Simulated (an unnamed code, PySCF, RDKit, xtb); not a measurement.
# Isomers of C2H4BFN−, a sample narrowed down

Which of a sample of isomers of C2H4BFN− (charge -1) is the most stable in the gas at 298.15 K, and what are its properties? The sample is small against all isomers, and the most stable one of this formula need not be in it. One structure proposed beforehand is put among the starts (marked given), to see whether the search confirms or beats it.

The funnel: GFN2-xTB relaxations, single points with a density functional, relaxations at r2SCAN-D4/def2-SVPD, harmonic vibrations (at GFN2-xTB), and a last energy at a higher level. All values are calculated.

6 further runs of the same task are left out: 6 set aside as unsound or not needed.

### Step 1. Drawing up candidates

Isomers were drawn by moving bonds and hydrogen atoms under normal valences; this is a sample, not all of them. O–O, O–halogen and N–halogen bonds and N–N–N chains are not drawn. That gives 40 candidates.

c021 N=C1[BH2-][C@@H]1F; c033 CN1[BH-]=C1F; c068 N#C[BH2-]CF; c126 FCC1=N[BH2-]1; c190 N=C=C[BH2-]F; c245 F[BH2-]C1=CN1; c246 F[B-]1=CCN1; c252 CN=[B-]=CF; c255 C#CN[BH2-]F; c259 [BH3-]C1=N[C@@H]1F; c266 [BH2-]=CC(=N)F; c267 N=C1C[B@@H-]1F; c335 N[C@]1(F)[BH-]=C1; c345 [BH3-]C1=C(F)N1; c351 F[C@@H]1[BH2-]N=C1; c371 F[C@@H]1[BH2-]C=N1; c416 F/C=C1/[BH2-]N1; c491 C=N/[BH-]=C/F; c519 [BH3-][C@H](F)C#N; c559 CC1=N[B@@H-]1F; c583 F[BH2-]C1=NC1; c595 N=C/[BH-]=C\F; c634 C=N/[BH-]=C\F; c646 NC=C=[BH-]F; c650 NC1=C[B@@H-]1F; c669 [BH2-]=C=C(N)F; c683 [BH3-]C(F)=C=N; c730 NC1=C(F)[BH2-]1; c738 N=C/C=[BH-]\F; c759 N=C/[BH-]=C/F; c786 [BH3-]C(F)C#N; c807 [BH2-]=C1N[C@@H]1F; c820 F/C=C1\[BH2-]N1; c849 C=C=N[BH2-]F; c920 C=C1N[B@@H-]1F; c940 F[BH2-][C@@H]1C=N1; c945 F[B@@H-]1C=CN1; c962 [BH3-]N=C=CF; c982 [BH2-]=C=NCF; c991 N=C/C=[BH-]/F.

Candidates are built by distance geometry, with a force field where one applies, in up to four conformers (letters a to d). 4 starts with atoms placed at random are added, to find patterns that the rules miss.

### Step 2. Search with GFN2-xTB

All 60 starts are relaxed the same way. One of them, c820a (drawn by moving bonds, embedded by distance geometry and UFF), in full:

Contents of start.xyz:

```xyz
9
c820a
C     -1.556993    -1.435360     2.527762
C     -0.252664    -1.106824     2.295095
B      0.842882    -0.719452     1.457014
F     -2.475481    -1.315077     1.523925
N      1.184466    -0.987213     2.782727
H     -1.803186    -1.795772     3.479463
H      1.157212    -1.522689     0.645714
H      0.826310     0.449900     1.219758
H      1.867337    -1.070748     3.558327
```

On the command line:

```console
xtb start.xyz --gfn 2 --opt --chrg -1
```

Log, shortened:

```text
* xtb version 6.7.1
[...]
          :  # basis functions                  24          :
[...]
          :  # electrons                        28          :
[...]
          :  Hamiltonian                  GFN2-xTB          :
[...]
          :  net charge                         -1          :
          :  unpaired electrons                  0          :
[...]
   *** convergence criteria satisfied after 12 iterations ***
[...]
   *** GEOMETRY OPTIMIZATION CONVERGED AFTER 17 ITERATIONS ***
[...]
   *** convergence criteria satisfied after 3 iterations ***
[...]
         ::                     SUMMARY                     ::
         :::::::::::::::::::::::::::::::::::::::::::::::::::::
         :: total energy             -15.365863616447 Eh    ::
         :: gradient norm              0.000897697885 Eh/a0 ::
         :: HOMO-LUMO gap              4.546589334586 eV    ::
         ::.................................................::
         :: SCC energy               -15.517237496379 Eh    ::
         :: -> isotropic ES            0.168274155297 Eh    ::
         :: -> anisotropic ES          0.010343604066 Eh    ::
         :: -> anisotropic XC          0.003775899643 Eh    ::
         :: -> dispersion             -0.005646517104 Eh    ::
         :: repulsion energy           0.151373879932 Eh    ::
         :: add. restraining           0.000000000000 Eh    ::
         :: total charge              -1.000000000000 e     ::
         :::::::::::::::::::::::::::::::::::::::::::::::::::::
[...]
        14        2.0000           -0.1353468              -3.6830 (HOMO)
        15                          0.0317373               0.8636 (LUMO)
[...]
     #   Z          covCN         q      C6AA      α(0)
     1   6 C        2.688     0.025    27.418     8.569
     2   6 C        2.793    -0.051    29.256     8.860
     3   5 B        3.580     0.216    18.416     7.061
     4   9 F        0.782    -0.344    12.834     4.232
     5   7 N        2.605    -0.379    29.807     8.108
     6   1 H        0.925    -0.054     4.179     3.197
     7   1 H        0.926    -0.219    12.349     5.495
     8   1 H        0.919    -0.245    14.879     6.033
     9   1 H        0.860     0.050     2.336     2.394
[...]
     #   Z sym  total        # sym  WBO       # sym  WBO       # sym  WBO
 ---------------------------------------------------------------------------
     1   6 C    3.747 --     2 C    1.769     6 H    0.951     4 F    0.852
                             5 N    0.125
     2   6 C    3.834 --     1 C    1.769     5 N    1.142     3 B    0.856
     3   5 B    3.560 --     7 H    0.921     8 H    0.911     2 C    0.856
                             5 N    0.806
     4   9 F    0.941 --     1 C    0.852
     5   7 N    3.089 --     2 C    1.142     9 H    0.961     3 B    0.806
                             1 C    0.125
     6   1 H    0.997 --     1 C    0.951
     7   1 H    0.952 --     3 B    0.921
     8   1 H    0.940 --     3 B    0.911
     9   1 H    0.997 --     5 N    0.961
 ---------------------------------------------------------------------------
[...]
molecular dipole:
                 x           y           z       tot (Debye)
 q only:        0.479       1.955      -3.445
   full:        0.320       2.052      -2.866       8.996
molecular quadrupole (traceless):
[...]
          | TOTAL ENERGY              -15.365863616447 Eh   |
          | GRADIENT NORM               0.000897697885 Eh/α |
          | HOMO-LUMO GAP               4.546589334586 eV   |
           -------------------------------------------------
[...]
```

### Step 3. What the search left

58 of the 60 relaxations converged; 5 ended on a minimum already found. 53 distinct structures remain, the lowest 22 here:

| label | start | SMILES after | spin | energy (kcal/mol) |
| --- | --- | --- | --- | --- |
| c849b | drawn | C=C=N[BH2-]F | singlet | 0.0 |
| c991a | drawn | N=C/C=[BH-]/F | singlet | 10.5 |
| c738a | drawn | N=C/C=[BH-]\F | singlet | 11.4 |
| c991b | drawn | N=C/C=[BH-]/F | singlet | 11.6 |
| c738b | drawn | N=C/C=[BH-]\F | singlet | 13.6 |
| c255b | drawn | C#CN[BH2-]F | singlet | 16.2 |
| c255a | drawn | C#CN[BH2-]F | singlet | 16.4 |
| c190b | drawn | N=C=C[BH2-]F | singlet | 18.5 |
| c190a | drawn | N=C=C[BH2-]F | singlet | 18.7 |
| c920a | drawn | C=C1N[B@@H-]1F | singlet | 20.1 |
| c945a | drawn | F[B@@H-]1C=CN1 | singlet | 21.5 |
| c583a | drawn | F[BH2-]C1=NC1 | singlet | 21.8 |
| c559a | drawn | CC1=N[B@@H-]1F | singlet | 28.0 |
| c068a | drawn | N#C[BH2-]CF | singlet | 29.2 |
| c068b | drawn | N#C[BH2-]CF | singlet | 29.9 |
| c786a | given | [BH3-]C(F)C#N | singlet | 30.7 |
| c267a | drawn | N=C1C[B@@H-]1F | singlet | 33.4 |
| c266b | drawn | [BH2-]=CC(=N)F | singlet | 33.5 |
| c266a | drawn | [BH2-]=CC(=N)F | singlet | 35.0 |
| c962a | drawn | [BH3-]N=C=CF | singlet | 36.6 |
| c246a | drawn | F[B-]1=CCN1 | singlet | 38.2 |
| c940a | drawn | F[BH2-][C@@H]1C=N1 | singlet | 39.8 |

### Step 4. Screening with a density functional

A choice of the minima (the low ones first, few conformers of a pattern, up to a cap) and the lowest that fell apart get a single point at r2SCAN-D4/def2-SVPD on the tight-binding geometry, and one at HF/STO-3G for comparison. The lowest singlets are also tried as triplets at the same geometry (label ending in t). Within 30 kcal/mol but not screened, among others: c559a, c068a, c068b. The first, c849b:

Contents of input.yaml:

```yaml
crystal:
  periodic: [false, false, false]
  atoms:
    - {symbol: C, position_ang: [0.514479, -3.289882, 0.648440]}
    - {symbol: C, position_ang: [1.159922, -2.139972, 0.636182]}
    - {symbol: B, position_ang: [2.421892, -0.007773, -0.027145]}
    - {symbol: F, position_ang: [2.883839, 0.963464, 0.915056]}
    - {symbol: "N", position_ang: [1.729041, -1.105186, 0.759121]}
    - {symbol: H, position_ang: [1.045195, -4.224677, 0.719361]}
    - {symbol: H, position_ang: [-0.557309, -3.328948, 0.555149]}
    - {symbol: H, position_ang: [3.383901, -0.470041, -0.614707]}
    - {symbol: H, position_ang: [1.621374, 0.524558, -0.776153]}
basis:
  gaussian:
    orbitals: def2-SVPD
total_charge: -1
hamiltonian:
  xc: {name: r2SCAN}
  dispersion: d4
scf:
  lower_state_search: "off"
```

On the command line:

```console
dft run input.yaml --threads 2 --pin off --max-ram 4350MiB --events-out events.jsonl --progress --plain --runs-dir runs
```

Log, shortened:

```text
Warning: RAYON_NUM_THREADS=2 ignored (pool sized by the plan → 2); use --threads N
Functional definition: r2SCAN
  name "r2SCAN"
[...]
1113 factors; their error is unknown
[...]
mean field -7015.52590260 eV, -257.8158216262 hartree, gradient 6.9e-6 eV, S^2 0.000000; 0 other end points of the search recorded, 0 dependent functions left out
reference -7015.52591834 eV, -257.8158222049 hartree; 19, 19 occupied and 116, 116 virtual orbitals, 1113 factors
Total energy: -7015.56675361 eV, -257.8173228731 hartree
Checks for a lower state left out: stability, starts, cluster_reference, orbital_swaps, neighbouring_geometries, increment
```

Wall time 4.8 s (2 threads of AMD EPYC (Zen 3), shared host).

Relative energies in kcal/mol, each column from its lowest structure that stays in one piece:

| label | SMILES | spin | GFN2-xTB | HF/STO-3G | r2SCAN-D4/def2-SVPD |
| --- | --- | --- | --- | --- | --- |
| c991a | N=C/C=[BH-]/F | singlet | 10.5 | 7.3 | 0.0 |
| c738a | N=C/C=[BH-]\F | singlet | 11.4 | 7.5 | 0.9 |
| c738b | N=C/C=[BH-]\F | singlet | 13.6 | 9.5 | 3.4 |
| c849b | C=C=N[BH2-]F | singlet | 0.0 | 0.0 | 3.9 |
| c991b | N=C/C=[BH-]/F | singlet | 11.6 | 10.0 | 4.2 |
| c920a | C=C1N[B@@H-]1F | singlet | 20.1 | 12.6 | 15.5 |
| c945a | F[B@@H-]1C=CN1 | singlet | 21.5 | 7.6 | 17.9 |
| c190b | N=C=C[BH2-]F | singlet | 18.5 | 28.2 | 21.8 |
| c190a | N=C=C[BH2-]F | singlet | 18.7 | 28.4 | 22.3 |
| c255a | C#CN[BH2-]F | singlet | 16.4 | 21.3 | 26.4 |
| c255b | C#CN[BH2-]F | singlet | 16.2 | 23.2 | 26.7 |
| c583a | F[BH2-]C1=NC1 | singlet | 21.8 | 10.4 | 30.1 |
| c669a | [BH2][C][C][NH2].[F] ‡ | singlet | 66.5 | 122.5 | 72.8 |
| c991at | N=C/C=[BH-]/F | triplet | – | – | 75.1 |

‡ marks the bonded skeleton alone, with all bonds drawn single: no Lewis structure was assigned that passes a check against the bond lengths.

Measured from c991a, GFN2-xTB misplaces c255b by 21 kcal/mol against r2SCAN-D4/def2-SVPD, so minima dropped on its energies alone could hide the lowest isomer.

### Step 5. Third filter: density-functional geometries

5 candidates are relaxed at r2SCAN-D4/def2-SVPD (chosen among the lowest in one piece). The first, c991a:

Contents of input.yaml:

```yaml
basis:
  gaussian: {orbitals: def2-SVPD}
crystal:
  periodic: [false, false, false]
  atoms:
    - {symbol: C, position_ang: [0.174852, 0.154097, 1.712139]}
    - {symbol: C, position_ang: [-0.454247, -1.082029, 1.921254]}
    - {symbol: B, position_ang: [0.210873, -2.265187, 2.477129]}
    - {symbol: F, position_ang: [-0.472518, -3.465151, 2.661701]}
    - {symbol: "N", position_ang: [-0.290946, 1.270432, 1.234975]}
    - {symbol: H, position_ang: [-1.284536, 1.168723, 0.990183]}
    - {symbol: H, position_ang: [1.233408, 0.209455, 1.989241]}
    - {symbol: H, position_ang: [-1.510064, -1.107492, 1.635384]}
    - {symbol: H, position_ang: [1.352779, -2.340399, 2.819495]}
hamiltonian: {xc: {name: r2SCAN}, dispersion: d4}
relax: {f_tol: 0.006}
scf: {lower_state_search: "off"}
total_charge: -1
```

On the command line:

```console
dft run input.yaml --threads 2 --pin off --max-ram 4350MiB --events-out events.jsonl --progress --plain --runs-dir runs
```

Log, shortened:

```text
Warning: RAYON_NUM_THREADS=2 ignored (pool sized by the plan → 2); use --threads N
[...]
[... 2 set-up lines as earlier in the session ...]
[...]
1113 factors; their error is unknown
[...]
mean field -7015.69471491 eV, -257.8220253644 hartree, gradient 1.8e-6 eV, S^2 0.000000; 0 other end points of the search recorded, 0 dependent functions left out
[...]
reference -7015.69472873 eV, -257.8220258721 hartree; 19, 19 occupied and 116, 116 virtual orbitals, 1113 factors
relax step   1: F+E_penalty+E_count = -7015.73651741 eV  Δ(F+E_penalty+E_count) = +0.000e0 eV  max|allowed force component| = 8.615e-1 eV/Å  Δτ_max = 0.0000 Å  (19 SCF iters, accepted)
[...]
relax step   6: F+E_penalty+E_count = -7015.77808248 eV  Δ(F+E_penalty+E_count) = -3.753e-4 eV  max|allowed force component| = 6.688e-3 eV/Å  Δτ_max = 0.0059 Å  (22 SCF iters, accepted)
[...]
Atom 0 at     0.171101     0.161568     1.708987 Å, force     0.000874    -0.000257     0.000262 eV/Å
Atom 1 at    -0.483958    -1.087529     1.916077 Å, force     0.000175    -0.002064     0.000656 eV/Å
Atom 2 at     0.198277    -2.268923     2.474722 Å, force     0.000288     0.004253    -0.001335 eV/Å
Atom 3 at    -0.455279    -3.487443     2.672681 Å, force    -0.000097    -0.003544     0.001088 eV/Å
Atom 4 at    -0.272302     1.298421     1.230740 Å, force    -0.001135     0.002227    -0.000965 eV/Å
Atom 5 at    -1.265378     1.173248     0.993002 Å, force     0.000855     0.000247     0.000155 eV/Å
Atom 6 at     1.240534     0.174209     2.003115 Å, force    -0.001374    -0.001267     0.000011 eV/Å
Atom 7 at    -1.549604    -1.122940     1.630100 Å, force    -0.000222     0.001286    -0.000405 eV/Å
Atom 8 at     1.376209    -2.298163     2.812078 Å, force     0.000636    -0.000882     0.000533 eV/Å
Dipole moment:    -0.184676    -0.356505     0.059738 e Å
Checks for a lower state left out: stability, starts, cluster_reference, orbital_swaps, neighbouring_geometries, increment
```

It took 54 s on 2 threads of AMD EPYC (Zen 3), shared host.

Energy change by step (eV): 0.0000, -0.0354, -0.0412, -0.0412, -0.0409, -0.0416, -0.0416.

After the run. Bond lengths: C1–C2 1.426 Å, C2–B3 1.474 Å, B3–F4 1.397 Å, C1–N5 1.311 Å, N5–H6 1.029 Å, C1–H7 1.109 Å, C2–H8 1.104 Å, B3–H9 1.226 Å. Angles: C1–C2–B3 123.0°, C2–C1–N5 131.1°, C2–B3–F4 122.4°, C1–C2–H8 115.7°, B3–C2–H8 121.3°, C2–C1–H7 114.5°, N5–C1–H7 114.4°, C2–B3–H9 124.6°, F4–B3–H9 112.9°, C1–N5–H6 107.8°.

### Step 6. Ranking at r2SCAN-D4/def2-SVPD

| label | spin | r2SCAN-D4/def2-SVPD (kcal/mol) | r2SCAN-D4/def2-SVPD, relaxed (kcal/mol) | time |
| --- | --- | --- | --- | --- |
| c991a | singlet | 0.0 | 0.0 | 54 s |
| c738a | singlet | 0.9 | 1.0 | 45 s |
| c849b | singlet | 3.9 | 2.9 | 82 s |
| c738b | singlet | 3.4 | 3.4 | 58 s |
| c991b | singlet | 4.2 | 4.0 | 42 s |

c991a: Bond lengths: C1–C2 1.426 Å, C2–B3 1.474 Å, B3–F4 1.397 Å, C1–N5 1.311 Å, N5–H6 1.029 Å, C1–H7 1.109 Å, C2–H8 1.104 Å, B3–H9 1.226 Å. Angles: C1–C2–B3 123.0°, C2–C1–N5 131.1°, C2–B3–F4 122.4°, C1–C2–H8 115.7°, B3–C2–H8 121.3°, C2–C1–H7 114.5°, N5–C1–H7 114.4°, C2–B3–H9 124.6°, F4–B3–H9 112.9°, C1–N5–H6 107.8°.

c738a: Bond lengths: C1–C2 1.427 Å, C2–B3 1.477 Å, B3–F4 1.397 Å, C1–N5 1.311 Å, N5–H6 1.029 Å, C1–H7 1.108 Å, C2–H8 1.103 Å, B3–H9 1.227 Å. Angles: C1–C2–B3 125.3°, C2–C1–N5 130.7°, C2–B3–F4 122.6°, C1–C2–H8 115.4°, B3–C2–H8 119.2°, C2–C1–H7 114.8°, N5–C1–H7 114.4°, C2–B3–H9 125.0°, F4–B3–H9 112.4°, C1–N5–H6 107.7°.

c849b: Bond lengths: C1–C2 1.347 Å, B3–F4 1.445 Å, C2–N5 1.196 Å, B3–N5 1.539 Å, C1–H6 1.091 Å, C1–H7 1.091 Å, B3–H8 1.242 Å, B3–H9 1.242 Å. Some angles: C1–C2–N5 177.3°, F4–B3–N5 109.3°, C2–N5–B3 147.1°, C2–C1–H6 120.4°, C2–C1–H7 120.4°, F4–B3–H8 110.0°, F4–B3–H9 110.0°, N5–B3–H8 108.0°, N5–B3–H9 108.0°, H6–C1–H7 119.2°.

c738b: Bond lengths: C1–C2 1.436 Å, C2–B3 1.477 Å, B3–F4 1.397 Å, C1–N5 1.306 Å, N5–H6 1.026 Å, C1–H7 1.113 Å, C2–H8 1.100 Å, B3–H9 1.227 Å. Angles: C1–C2–B3 128.7°, C2–C1–N5 131.3°, C2–B3–F4 123.1°, C1–C2–H8 114.2°, B3–C2–H8 117.0°, C2–C1–H7 114.9°, N5–C1–H7 113.8°, C2–B3–H9 124.5°, F4–B3–H9 112.4°, C1–N5–H6 107.9°.

### Step 7. Are they minima? Harmonic frequencies

The lowest few in one piece go on as finalists (c991b drops out). In this search the thermal terms come from GFN2-xTB at its own nearest minimum. The first, c991a:

Contents of start.xyz:

```xyz
9
c991a
C      0.171101     0.161568     1.708987
C     -0.483958    -1.087529     1.916077
B      0.198277    -2.268923     2.474722
F     -0.455279    -3.487443     2.672681
N     -0.272302     1.298421     1.230740
H     -1.265378     1.173248     0.993002
H      1.240534     0.174209     2.003115
H     -1.549604    -1.122940     1.630100
H      1.376209    -2.298163     2.812078
```

On the command line:

```console
xtb start.xyz --gfn 2 --ohess tight --chrg -1
```

Log, shortened:

```text
* xtb version 6.7.1
[...]
          :  # basis functions                  24          :
[...]
          :  # electrons                        28          :
[...]
          :  Hamiltonian                  GFN2-xTB          :
[...]
          :  net charge                         -1          :
          :  unpaired electrons                  0          :
[...]
   *** convergence criteria satisfied after 13 iterations ***
[...]
   *** GEOMETRY OPTIMIZATION CONVERGED AFTER 7 ITERATIONS ***
[...]
   *** convergence criteria satisfied after 3 iterations ***
[...]
         ::                     SUMMARY                     ::
         :::::::::::::::::::::::::::::::::::::::::::::::::::::
         :: total energy             -15.425017755828 Eh    ::
         :: gradient norm              0.000123790167 Eh/a0 ::
         :: HOMO-LUMO gap              3.277528957277 eV    ::
         ::.................................................::
         :: SCC energy               -15.581828669446 Eh    ::
         :: -> isotropic ES            0.174702999677 Eh    ::
         :: -> anisotropic ES          0.009570463091 Eh    ::
         :: -> anisotropic XC          0.005386141537 Eh    ::
         :: -> dispersion             -0.005016803208 Eh    ::
         :: repulsion energy           0.156810913618 Eh    ::
         :: add. restraining           0.000000000000 Eh    ::
         :: total charge              -1.000000000000 e     ::
         :::::::::::::::::::::::::::::::::::::::::::::::::::::
[...]
        14        2.0000           -0.1383633              -3.7651 (HOMO)
        15                         -0.0179165              -0.4875 (LUMO)
[...]
molecular dipole:
                 x           y           z       tot (Debye)
 q only:        0.331       1.886      -3.731
   full:        0.132       1.485      -3.661      10.048
molecular quadrupole (traceless):
[...]
          | TOTAL ENERGY              -15.425017755828 Eh   |
          | TOTAL ENTHALPY            -15.358695089535 Eh   |
          | TOTAL FREE ENERGY         -15.393560907799 Eh   |
          | GRADIENT NORM               0.000123669450 Eh/α |
[...]
```

### Step 8. Thermal terms of the finalists

As xtb prints them, at 298.15 K, with its own treatment of low modes:

| label | SMILES | spin | lowest mode (cm⁻¹) | zero-point (kcal/mol) | G − E (kcal/mol) |
| --- | --- | --- | --- | --- | --- |
| c991a | N=C/C=[BH-]/F | singlet | 142 | 37.6 | 19.7 |
| c738a | N=C/C=[BH-]\F | singlet | 151 | 37.6 | 19.7 |
| c849b | C=C=N[BH2-]F | singlet | 73 | 34.7 | 16.2 |
| c738b | N=C/C=[BH-]\F | singlet | 157 | 37.7 | 19.8 |

### Step 9. Last filter: a higher level

Single points at CCSD(T)/def2-SVPD + MP2/def2-TZVPPD - MP2/def2-SVPD on the refined geometries decide the order.

c991a, CCSD(T)/def2-SVPD:

Contents of input.yaml:

```yaml
crystal:
  periodic: [false, false, false]
  atoms:
    - {symbol: C, position_ang: [0.171101, 0.161568, 1.708987]}
    - {symbol: C, position_ang: [-0.483958, -1.087529, 1.916077]}
    - {symbol: B, position_ang: [0.198277, -2.268923, 2.474722]}
    - {symbol: F, position_ang: [-0.455279, -3.487443, 2.672681]}
    - {symbol: "N", position_ang: [-0.272302, 1.298421, 1.230740]}
    - {symbol: H, position_ang: [-1.265378, 1.173248, 0.993002]}
    - {symbol: H, position_ang: [1.240534, 0.174209, 2.003115]}
    - {symbol: H, position_ang: [-1.549604, -1.122940, 1.630100]}
    - {symbol: H, position_ang: [1.376209, -2.298163, 2.812078]}
basis:
  gaussian:
    orbitals: def2-SVPD
total_charge: -1
correlation:
  method: ccsd_t
  frozen_orbitals: {B: 1, C: 1, F: 1, "N": 1, H: 0}
```

On the command line:

```console
dft run input.yaml --threads 2 --pin off --max-ram 4350MiB --events-out events.jsonl --progress --plain --runs-dir runs
```

Log, shortened:

```text
Warning: RAYON_NUM_THREADS=2 ignored (pool sized by the plan → 2); use --threads N
Functional definition: HF
  name "HF"
[...]
1335 factors; integrals over basis functions are off by at most 1.0e-3 eV
[...]
mean field -6979.74555167 eV, -256.5009179825 hartree, gradient 5.1e-6 eV, S^2 0.000000; 0 other end points of the search recorded, 0 dependent functions left out
5 core orbitals not correlated: weight in the atoms' cores, before any rotation towards them, 1.000 or more for the frozen orbitals, at most 0.000 for the correlated occupied ones
reference -6979.74555167 eV, -256.5009179825 hartree; 14, 14 occupied and 116, 116 virtual orbitals, 1335 factors
second order -20.34632704 eV of doubles, -0.00000000 eV of singles
cycle   1  -20.49495417 eV  change   -1.5e-1 eV  update   1.2e-1
[...]
cycle  11  -21.17834619 eV  change    2.1e-5 eV  update   1.4e-5
perturbative correction -0.80204107 eV, -0.0294744658 hartree
Total energy: -7001.72593894 eV, -257.3086823158 hartree
```

Run time: 49 s. Hardware: 2 threads of AMD EPYC (Zen 3), shared host; peak memory 0.98 GiB.

(Continued in part 2 of 2.)
